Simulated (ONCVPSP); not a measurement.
**Astatine: generating and testing an ONCV potential**

Do these settings give a usable potential? It is generated, then checked for transferability, scattering, ghosts and hardness.

Method: ONCVPSP 4.0.1.1 (patched build), PBE, scalar-relativistic.

### Step 1. The design

Typed settings, in words:

| Quantity | Value |
| --- | --- |
| element | astatine (At, Z = 85) |
| type | optimised norm-conserving Vanderbilt (ONCV) |
| frozen core | [Kr] 4d10 4f14 |
| valence charge | 25 |
| reference configuration | 5s2 5p6 5d10 6s2 6p5 |
| partial waves | 5s+6s: rc 1.35 bohr, ncon 3, nbas 7, qcut 9.4 1/bohr, 2 projectors; 5p+6p: rc 1.40 bohr, ncon 4, nbas 7, qcut 10 1/bohr, 2 projectors; 5d: rc 1.65 bohr, ncon 4, nbas 8, qcut 8 1/bohr, 3 projectors, debl 1.9 Ha; f scattering state at 0.12 Ha: rc 1.30 bohr, ncon 5, nbas 8, qcut 8.1 1/bohr, 1 projector |
| local potential | polynomial inside 0.62 bohr (lpopt 4, dvloc0 6 Ha) |
| core correction | Teter function, fcfact 3.5, rcfact 1.1 |

The nodes and maxima of the atom's own shells, from an earlier all-electron run, set the scale for the radii.

All-electron outer shells of the reference configuration (PBE, scalar-relativistic, ld1.x):

| shell | level (eV) | outermost node (bohr) | outermost maximum (bohr) |
| --- | --- | --- | --- |
| 4d | -488.69 | 0.18 | 0.37 |
| 4f | -194.49 | – | 0.33 |
| 5s | -186.52 | 0.43 | 0.74 |
| 5p | -116.83 | 0.46 | 0.82 |
| 5d | -39.62 | 0.49 | 0.97 |
| 6s | -19.37 | 0.93 | 1.70 |
| 6p | -6.67 | 1.07 | 2.19 |

### Step 2. Generating the potential

The input, At.dat:

```
# ATOM AND REFERENCE CONFIGURATION
# atsym  z   nc   nv     iexc    psfile
  At 85.00   10    5        4      upf
#
#   n    l    f
    1    0    2.00
    2    0    2.00
    2    1    6.00
    3    0    2.00
    3    1    6.00
    3    2   10.00
    4    0    2.00
    4    1    6.00
    4    2   10.00
    4    3   14.00
    5    0    2.00
    5    1    6.00
    5    2   10.00
    6    0    2.00
    6    1    5.00
#
# PSEUDOPOTENTIAL AND OPTIMIZATION
# lmax
    3
#
#   l,   rc,      ep,       ncon, nbas, qcut
    0    1.35    0.00    3    7    9.40
    1    1.40    0.00    4    7   10.00
    2    1.65    0.00    4    8    8.00
    3    1.30    0.12    5    8    8.10
#
# LOCAL POTENTIAL
# lloc, lpopt,  rc(5),   dvloc0
    4    4    0.62    6.00
#
# VANDERBILT-KLEINMAN-BYLANDER PROJECTORs
# l, nproj, debl
    0    2    2.70
    1    2    3.90
    2    3    1.90
    3    1    0.70
#
# MODEL CORE CHARGE
# icmod, fcfact, rcfact
    3    3.50    1.10
#
# LOG DERIVATIVE ANALYSIS
# epsh1, epsh2, depsh
   -8.00    5.00    0.04
#
# OUTPUT GRID
# rlmax, drl
    6.00    0.01
#
# TEST CONFIGURATIONS
# ncnf
    4
# nvcnf
#   n    l    f
    5
    5    0    2.00
    5    1    6.00
    5    2   10.00
    6    0    2.00
    6    1    4.00
#
    5
    5    0    2.00
    5    1    6.00
    5    2   10.00
    6    0    2.00
    6    1    3.00
#
    5
    5    0    2.00
    5    1    6.00
    5    2   10.00
    6    0    2.00
    6    1    2.00
#
    5
    5    0    2.00
    5    1    6.00
    5    2   10.00
    6    0    2.00
    6    1    4.50
#
```

The run is started by

```console
oncvpsp.x < At.dat > At.out
```

What the program wrote to At.out (without the consistency checks and plot data):

```text
ONCVPSP  (Optimized Norm-Conservinng Vanderbilt PSeudopotential)
scalar-relativistic version 4.0.1.1, modified

#   n    l    f        energy (Ha)
    1    0    2.00    -3.5259078E+03
    2    0    2.00    -6.3919968E+02
    2    1    6.00    -5.4342919E+02
    3    0    2.00    -1.5595694E+02
    3    1    6.00    -1.2879705E+02
    3    2   10.00    -1.0241923E+02
    4    0    2.00    -3.6733021E+01
    4    1    6.00    -2.7841904E+01
    4    2   10.00    -1.7958940E+01
    4    3   14.00    -7.1474261E+00
    5    0    2.00    -6.8546712E+00
    5    1    6.00    -4.2933708E+00
    5    2   10.00    -1.4561450E+00
    6    0    2.00    -7.1198927E-01
    6    1    5.00    -2.4501323E-01

Reference configufation results
  iterations    24
  all-electron total energy (Ha)   -2.28679255D+04

Begin loop to  construct optimized pseudo wave functions
and semi-local pseudopoentials for all angular momenta

Calculating optimized projector #   1

 for l=   0

    Fraction of norm inside rc  0.975525
    Optimizing pswf for qcut=   9.40 a_B^-1,  ecut=  44.19 Ha
    Residual kinetic energy error=  3.43D-06 Ha

    Energy error per electron        Cutoff
         Ha          eV             Ha
         0.01000     0.27211       25.58
         0.00100     0.02721       32.27
         0.00010     0.00272       37.26
         0.00001     0.00027       41.93

Calculating optimized projector #   2

 for l=   0

    Fraction of norm inside rc  0.148509
    Optimizing pswf for qcut=   9.40 a_B^-1,  ecut=  44.19 Ha
    Residual kinetic energy error=  7.56D-06 Ha

    Energy error per electron        Cutoff
         Ha          eV             Ha
         0.01000     0.27211       25.41
         0.00100     0.02721       33.05
         0.00010     0.00272       38.62
         0.00001     0.00027       43.87

Calculating optimized projector #   1

 for l=   1

    Fraction of norm inside rc  0.943707
    Optimizing pswf for qcut=   9.99 a_B^-1,  ecut=  49.95 Ha
    Residual kinetic energy error=  1.63D-06 Ha

    Energy error per electron        Cutoff
         Ha          eV             Ha
         0.01000     0.27211       16.62
         0.00100     0.02721       32.99
         0.00010     0.00272       40.59
         0.00001     0.00027       45.89

Calculating optimized projector #   2

 for l=   1

    Fraction of norm inside rc  0.060999
    Optimizing pswf for qcut=   9.99 a_B^-1,  ecut=  49.95 Ha
    Residual kinetic energy error=  4.45D-06 Ha

    Energy error per electron        Cutoff
         Ha          eV             Ha
         0.01000     0.27211       14.15
         0.00100     0.02721       30.83
         0.00010     0.00272       40.71
         0.00001     0.00027       47.67

   Wellstate for l =  2  n =  6
     eigenvalue =   0.4439
     asymptotic potential =   0.9439
     half-point radius =  3.7321

   Wellstate for l =  2  n =  7
     eigenvalue =   2.3439
     asymptotic potential =   2.8439
     half-point radius =  3.2579

Calculating optimized projector #   1

 for l=   2

    Fraction of norm inside rc  0.894246
    Optimizing pswf for qcut=   8.00 a_B^-1,  ecut=  31.97 Ha
    Residual kinetic energy error=  5.28D-05 Ha

    Energy error per electron        Cutoff
         Ha          eV             Ha
         0.01000     0.27211       22.52
         0.00100     0.02721       26.97
         0.00010     0.00272       30.91
         0.00001     0.00027       72.75

Calculating optimized projector #   2

 for l=   2

    Fraction of norm inside rc  0.070979
    Optimizing pswf for qcut=   8.00 a_B^-1,  ecut=  31.97 Ha
    Residual kinetic energy error=  2.10D-05 Ha

    Energy error per electron        Cutoff
         Ha          eV             Ha
         0.01000     0.27211       19.44
         0.00100     0.02721       24.96
         0.00010     0.00272       29.40
         0.00001     0.00027       35.08

Calculating optimized projector #   3

 for l=   2

    Fraction of norm inside rc  0.109523
    Optimizing pswf for qcut=   8.00 a_B^-1,  ecut=  31.97 Ha
    Residual kinetic energy error=  7.94D-05 Ha

    Energy error per electron        Cutoff
         Ha          eV             Ha
         0.01000     0.27211       22.01
         0.00100     0.02721       27.31
         0.00010     0.00272       31.56
         0.00001     0.00027       43.05

   Wellstate for l =  3  n =  5
     eigenvalue =   0.1200
     asymptotic potential =   0.6200
     half-point radius = 22.7066

Calculating optimized projector #   1

 for l=   3

    Fraction of norm inside rc  0.000127
    Optimizing pswf for qcut=   8.11 a_B^-1,  ecut=  32.88 Ha
    Residual kinetic energy error=  2.93D-06 Ha

    Energy error per electron        Cutoff
         Ha          eV             Ha
         0.01000     0.27211        0.32
         0.00100     0.02721        2.57
         0.00010     0.00272       12.94
         0.00001     0.00027       25.76

Construct Vanderbilt / Kleinmman-Bylander projectors

B matrix Hermiticity error, ll=   0
   1   2    2.0149E-03

  Orthonormal projector coefficients  3.1898E+01  4.2888E+00

B matrix Hermiticity error, ll=   1
   1   2    8.4351E-04

  Orthonormal projector coefficients  2.4812E+01  3.0399E+00

B matrix Hermiticity error, ll=   2
   1   2    3.1265E-04
   1   3   -6.8097E-04
   2   3    1.4360E-04

  Orthonormal projector coefficients  2.1469E+01 -7.2632E+00  3.3267E+00

Model core correction analysis
  based on d2Exc/dn_idn_j

d2excae - all-electron derivatives

   -3.280161D-02   -2.841359D-02   -1.862270D-02   -2.826373D-03
   -1.653847D-03
   -2.841364D-02   -2.783980D-02   -2.159758D-02   -3.622175D-03
   -1.632662D-03
   -1.862276D-02   -2.159760D-02   -2.197479D-02   -8.455240D-03
   -3.429357D-03
   -2.826342D-03   -3.622068D-03   -8.455002D-03   -2.203760D-02
   -1.627075D-02
   -1.653862D-03   -1.632648D-03   -3.429259D-03   -1.627055D-02
   -1.898332D-02

d2excps - pseudofunction derivatives with no core correction

   -5.318160D-02   -3.724869D-02   -2.139507D-02   -5.944673D-03
   -2.614594D-03
   -3.725024D-02   -3.356119D-02   -2.398129D-02   -4.976055D-03
   -2.266860D-03
   -2.139536D-02   -2.398139D-02   -2.360187D-02   -8.854679D-03
   -3.663456D-03
   -5.945871D-03   -4.975992D-03   -8.854440D-03   -2.247651D-02
   -1.640226D-02
   -2.614827D-03   -2.266874D-03   -3.663357D-03   -1.640205D-02
   -1.904191D-02

rms 2nd derivative error    5.138248E-03

rmatch, rhocmatch    0.6647   38.6029

Teter function model core charge with specified parameters

d2excps - pseudofunction derivatives with core correction

   -3.739487D-02   -3.146536D-02   -1.986661D-02   -3.685749D-03
   -2.014836D-03
   -3.146547D-02   -3.038353D-02   -2.305131D-02   -4.166484D-03
   -1.934851D-03
   -1.986673D-02   -2.305136D-02   -2.340012D-02   -8.630691D-03
   -3.551760D-03
   -3.685755D-03   -4.166389D-03   -8.630449D-03   -2.215451D-02
   -1.632086D-02
   -2.014872D-03   -1.934850D-03   -3.551662D-03   -1.632066D-02
   -1.900965D-02

rms 2nd derivative error    1.525420E-03

Pseudoatom total energy -264.116999

Diagnostic tests using Vanderbilt-Kleinman-Bylander pseudopotentials
  1 or more projectors used as specified by nproj input data

   l    rcore       rmatch      e in        delta e   norm test  slope test

   0   1.3545133   1.3956393  -6.8546712  -0.0000082   1.0002294   1.0001914
   0   1.3545133   1.3956393  -0.7119893   0.0000285   1.0000800   1.0000197

   1   1.4040131   1.4466420  -4.2933708   0.0000002   1.0003029   1.0003014
   1   1.4040131   1.4466420  -0.2450132   0.0000174   1.0000914   1.0000758

   2   1.6501243   1.7002256  -1.4561450  -0.0001170   1.0002255   1.0001904
   2   1.6501243   1.7002256   0.4438550   0.0000237   1.0003855   1.0003855
   2   1.6501243   1.7002256   2.3438550   0.0000573   1.0004436   1.0004436

   3   1.3067587   1.3464347   0.1200000   0.0000704   1.0000084   1.0000084

 Testing for bound ghosts
   n   l    E NL Schr. Eq   E Basis Diag.   E Cutoff

   1   0       -6.854679       -6.854569    104.38
       0                       -4.630920    104.38  WARNING - GHOST(-)
   2   0       -0.711961       -0.693134    104.38

   2   1       -4.293371       -4.293274    114.02
   3   1       -0.244996       -0.171792    114.02

   3   2       -1.456262       -1.456235    163.36

 Testing for highly-localized positive-energy ghosts
       l    <radius>/rc     E Basis Diag.   E Cutoff

       1        0.562091        8.022294    114.02  WARNING - GHOST(+)

       2        0.772002       25.223822    163.36  WARNING - GHOST(+)

Test configuration 0

   n   l     f        eae           eps        diff
   1   0  2.0000-3525.90782463
   2   0  2.0000 -639.19967715
   2   1  6.0000 -543.42919393
   3   0  2.0000 -155.95694327
   3   1  6.0000 -128.79705106
   3   2 10.0000 -102.41922973
   4   0  2.0000  -36.73302083
   4   1  6.0000  -27.84190442
   4   2 10.0000  -17.95893962
   4   3 14.0000   -7.14742611
   5   0  2.0000   -6.85467115   -6.85467932   -8.17D-06
   5   1  6.0000   -4.29337083   -4.29337064    1.91D-07
   5   2 10.0000   -1.45614503   -1.45626203   -1.17D-04
   6   0  2.0000   -0.71198927   -0.71196082    2.85D-05
   6   1  5.0000   -0.24501323   -0.24499579    1.74D-05

    Total energies and differences
      AE_ref= -2.28679255D+04  AE_tst= -2.28679255D+04  dif=  0.00D+00
      PS_ref= -2.64116999D+02  PS_tst= -2.64116999D+02  dif= -8.53D-13
      PSP excitation error=  8.53D-13

Test configuration 1

   n   l     f        eae           eps        diff
   1   0  2.0000-3526.24160314
   2   0  2.0000 -639.53243997
   2   1  6.0000 -543.76203801
   3   0  2.0000 -156.28927507
   3   1  6.0000 -129.12938795
   3   2 10.0000 -102.75155250
   4   0  2.0000  -37.06503413
   4   1  6.0000  -28.17387823
   4   2 10.0000  -18.29086013
   4   3 14.0000   -7.47928681
   5   0  2.0000   -7.18556104   -7.18588663   -3.26D-04
   5   1  6.0000   -4.62401793   -4.62416796   -1.50D-04
   5   2 10.0000   -1.78542572   -1.78553189   -1.06D-04
   6   0  2.0000   -1.02410214   -1.02408337    1.88D-05
   6   1  4.0000   -0.53167626   -0.53165830    1.80D-05

    Total energies and differences
      AE_ref= -2.28679255D+04  AE_tst= -2.28675402D+04  dif=  3.85D-01
      PS_ref= -2.64116999D+02  PS_tst= -2.63731525D+02  dif=  3.85D-01
      PSP excitation error= -1.69D-04

Test configuration 2

   n   l     f        eae           eps        diff
   1   0  2.0000-3526.62044434
   2   0  2.0000 -639.90940114
   2   1  6.0000 -544.13914219
   3   0  2.0000 -156.66541261
   3   1  6.0000 -129.50553268
   3   2 10.0000 -103.12767897
   4   0  2.0000  -37.44053112
   4   1  6.0000  -28.54929243
   4   2 10.0000  -18.66616850
   4   3 14.0000   -7.85447894
   5   0  2.0000   -7.55881277   -7.55979096   -9.78D-04
   5   1  6.0000   -4.99670700   -4.99715985   -4.53D-04
   5   2 10.0000   -2.15545768   -2.15554917   -9.15D-05
   6   0  2.0000   -1.36852971   -1.36855291   -2.32D-05
   6   1  3.0000   -0.84792183   -0.84792022    1.61D-06

    Total energies and differences
      AE_ref= -2.28679255D+04  AE_tst= -2.28668529D+04  dif=  1.07D+00
      PS_ref= -2.64116999D+02  PS_tst= -2.63043875D+02  dif=  1.07D+00
      PSP excitation error= -5.05D-04

Test configuration 3

   n   l     f        eae           eps        diff
   1   0  2.0000-3527.03698057
   2   0  2.0000 -640.32310188
   2   1  6.0000 -544.55305339
   3   0  2.0000 -157.07784334
   3   1  6.0000 -129.91797240
   3   2 10.0000 -103.54009837
   4   0  2.0000  -37.85194815
   4   1  6.0000  -28.96057619
   4   2 10.0000  -19.07728653
   4   3 14.0000   -8.26541695
   5   0  2.0000   -7.96669666   -7.96872100   -2.02D-03
   5   1  6.0000   -5.40363414   -5.40457275   -9.39D-04
   5   2 10.0000   -2.55825680   -2.55833877   -8.20D-05
   6   0  2.0000   -1.73768693   -1.73780199   -1.15D-04
   6   1  2.0000   -1.18711468   -1.18715990   -4.52D-05

    Total energies and differences
      AE_ref= -2.28679255D+04  AE_tst= -2.28658376D+04  dif=  2.09D+00
      PS_ref= -2.64116999D+02  PS_tst= -2.62028051D+02  dif=  2.09D+00
      PSP excitation error= -1.04D-03

Test configuration 4

   n   l     f        eae           eps        diff
   1   0  2.0000-3526.06842464
   2   0  2.0000 -639.35987062
   2   1  6.0000 -543.58942070
   3   0  2.0000 -156.11696640
   3   1  6.0000 -128.95707647
   3   2 10.0000 -102.57924873
   4   0  2.0000  -36.89292133
   4   1  6.0000  -28.00179007
   4   2 10.0000  -18.11880464
   4   3 14.0000   -7.30726772
   5   0  2.0000   -7.01413803   -7.01426699   -1.29D-04
   5   1  6.0000   -4.45275142   -4.45280923   -5.78D-05
   5   2 10.0000   -1.61499115   -1.61510358   -1.12D-04
   6   0  2.0000   -0.86333864   -0.86331197    2.67D-05
   6   1  4.5000   -0.38407170   -0.38405260    1.91D-05

    Total energies and differences
      AE_ref= -2.28679255D+04  AE_tst= -2.28677687D+04  dif=  1.57D-01
      PS_ref= -2.64116999D+02  PS_tst= -2.63960126D+02  dif=  1.57D-01
      PSP excitation error= -6.62D-05
```

Run time: 7.7 s. Hardware: 1 thread of Neoverse-N1, shared host.

All-electron and pseudo partial waves u(r) = r·R(r), from the program's wave files:

| r (bohr) | 5d AE | 5d PS |
| --- | --- | --- |
| 0.082 | 0.3743 | 0.0031 |
| 0.165 | 0.0654 | 0.0240 |
| 0.248 | -0.4443 | 0.0766 |
| 0.330 | -0.5545 | 0.1660 |
| 0.413 | -0.3316 | 0.2924 |
| 0.495 | 0.0235 | 0.4431 |
| 0.578 | 0.3828 | 0.6071 |
| 0.660 | 0.6732 | 0.7638 |
| 0.742 | 0.8805 | 0.8992 |
| 0.825 | 1.0091 | 1.0019 |
| 0.908 | 1.0697 | 1.0627 |
| 0.990 | 1.0782 | 1.0802 |
| 1.072 | 1.0509 | 1.0603 |
| 1.155 | 0.9988 | 1.0105 |
| 1.238 | 0.9320 | 0.9416 |
| 1.320 | 0.8586 | 0.8642 |
| 1.402 | 0.7827 | 0.7849 |
| 1.485 | 0.7068 | 0.7072 |
| 1.568 | 0.6340 | 0.6339 |
| 1.650 | 0.5665 | 0.5663 |
| 1.733 | 0.5033 | 0.5032 |
| 1.815 | 0.4463 | 0.4462 |
| 1.898 | 0.3940 | 0.3939 |
| 1.980 | 0.3475 | 0.3474 |
| 2.062 | 0.3059 | 0.3058 |
| 2.145 | 0.2684 | 0.2683 |

Densities times 4π (e/bohr³); a dash where the program caps the true core:

| r (bohr) | pseudo valence | true core | model core |
| --- | --- | --- | --- |
| 0.082 | 10.13 | – | 129.8 |
| 0.248 | 17.5 | – | 93.53 |
| 0.413 | 29.15 | – | 47.63 |
| 0.578 | 37.31 | 99.05 | 16.21 |
| 0.742 | 35.78 | 16.67 | 3.317 |
| 0.908 | 26.46 | 2.849 | 0.2821 |
| 1.072 | 16.17 | 0.5379 | 0.0009515 |
| 1.238 | 8.916 | 0.1066 | 0.002744 |
| 1.402 | 5.04 | 0.02277 | 0.0001747 |
| 1.568 | 3.089 | 0.004947 | 0.0001172 |
| 1.733 | 2.067 | 0.001114 | 3.288e-05 |
| 1.898 | 1.468 | 0.0002575 | 7.331e-06 |
| 2.062 | 1.08 | 6.111e-05 | 7.677e-06 |

### Step 3. The configuration tests of the same run

Energies count from the reference configuration 5s2 5p6 5d10 6s2 6p5; the error is all-electron less pseudo.

| valence configuration | charge | ΔE all-electron (eV) | error AE − PS (meV) |
| --- | --- | --- | --- |
| 5s2 5p6 5d10 6s2 6p4 | +1 | 10.485 | -4.6 |
| 5s2 5p6 5d10 6s2 6p3 | +2 | 29.187 | -14 |
| 5s2 5p6 5d10 6s2 6p2 | +3 | 56.815 | -28 |
| 5s2 5p6 5d10 6s2 6p4.5 | +0.5 | 4.267 | -1.8 |

### Step 4. Scattering by logarithmic derivatives

Taken from the files of the generation run. The phase is arctan(r·R′/R) of the radial function R, unwrapped, with energies in Ha. A pole is an energy at which the radial function vanishes at the test radius. The pseudo phase is shifted by a multiple of π to meet the all-electron one at the reference energy. Levels narrower than the energy grid can be missing from the poles. The last column is the largest difference on the grid between −0.5 and +0.5 Ha.

```tsv
channel	radius (bohr)	reference (Ha)	poles AE	poles PS	window around the reference with phases within 0.05 rad (Ha)	largest difference near zero (rad)
s	1.37	-0.71	-6.41	-6.42, -4.60	above -4.6	0.001
p	1.42	-0.25	-3.60	-3.60	the whole range	0.000
d	1.67	-1.46	-0.82	-0.82	the whole range	0.000
f	1.32	0.12	-7.12	4.66	above -6.9	0.002
```

Phases (rad) along the scan:

| E (Ha) | f AE | f PS | d AE | d PS |
| --- | --- | --- | --- | --- |
| -7.96 | 1.326 | -1.801 | 1.380 | 1.380 |
| -7.24 | 1.134 | -1.815 | 1.367 | 1.367 |
| -6.52 | -1.809 | -1.831 | 1.351 | 1.351 |
| -5.80 | -1.838 | -1.849 | 1.329 | 1.329 |
| -5.08 | -1.864 | -1.873 | 1.300 | 1.300 |
| -4.36 | -1.895 | -1.902 | 1.256 | 1.256 |
| -3.64 | -1.934 | -1.940 | 1.182 | 1.182 |
| -2.92 | -1.987 | -1.993 | 1.014 | 1.013 |
| -2.20 | -2.063 | -2.068 | 0.262 | 0.261 |
| -1.48 | -2.183 | -2.188 | -1.262 | -1.262 |
| -0.76 | -2.395 | -2.398 | -1.588 | -1.588 |
| -0.04 | -2.808 | -2.808 | -1.731 | -1.731 |
| 0.68 | -3.475 | -3.478 | -1.860 | -1.860 |
| 1.40 | -4.024 | -4.035 | -2.053 | -2.053 |
| 2.12 | -4.314 | -4.331 | -2.499 | -2.499 |
| 2.84 | -4.472 | -4.494 | -3.511 | -3.511 |
| 3.56 | -4.571 | -4.598 | -4.164 | -4.164 |
| 4.28 | -4.641 | -4.676 | -4.404 | -4.404 |
| 5.00 | -4.696 | -4.744 | -4.519 | -4.519 |

### Step 5. Plane-wave cutoff and ghosts

Read off the output, the cutoffs (Ha) at which the residual kinetic energy of the hardest occupied pseudo-wave falls to 1 and 0.1 mHa per electron: 33 Ha and 41 Ha.

The program's own ghost test: GHOST(-) flagged for s at -126.0 eV; GHOST(+) flagged for p at 218.3 eV, d at 686.4 eV.

Cutoff (Ha) at which the first wave of each channel reaches a given error (Ha per electron):

| error | s | p | d | f |
| --- | --- | --- | --- | --- |
| 1.0e-02 | 25.6 | 16.6 | 22.5 | 0.3 |
| 3.2e-03 | 29.1 | 26.4 | 24.8 | 0.6 |
| 1.0e-03 | 32.3 | 33.0 | 27.0 | 2.6 |
| 3.2e-04 | 34.9 | 37.2 | 29.0 | 7.1 |
| 1.0e-04 | 37.3 | 40.6 | 30.9 | 12.9 |
| 3.2e-05 | 39.4 | 43.1 | 37.5 | 19.2 |
| 1.0e-05 | 41.9 | 45.9 | 72.8 | 25.8 |

### Step 6. Results

| quantity | value |
| --- | --- |
| cutoffs for 1 and 0.1 mHa per electron, occupied waves | 33 Ha and 41 Ha |
| bound ghosts | s at -126.01 eV |
| GHOST(+) flags | p at 218 eV, d at 686 eV |
| largest test error (AE − PS) | -28 meV, for 5s2 5p6 5d10 6s2 6p2 |
| largest phase difference near zero energy, channels read | 0.002 rad |
| rms error of d²Exc/dn², without and with the model core | 5.14 and 1.53 mHa |

What this shows: A bound ghost (s) makes it unfit for use: electrons can fall into a state that the atom doesn't have. By total energies transferability is fair: the largest error is 28 meV on 56.8 eV, for 5s2 5p6 5d10 6s2 6p2. That test lies far up in energy; among those under 40 eV, nearer to bonding, the largest error is 14 meV. It counts as of middling hardness, with 33 Ha needed at the looser tolerance. Near zero energy the phases of the channels with partial waves agree within 0.002 rad. The pseudo curves have a pole with no partner nearby in the atom's: s at -4.60 Ha. The program also flags highly localised states, GHOST(+) (p, d). All of this concerns the isolated atom, not yet a solid.
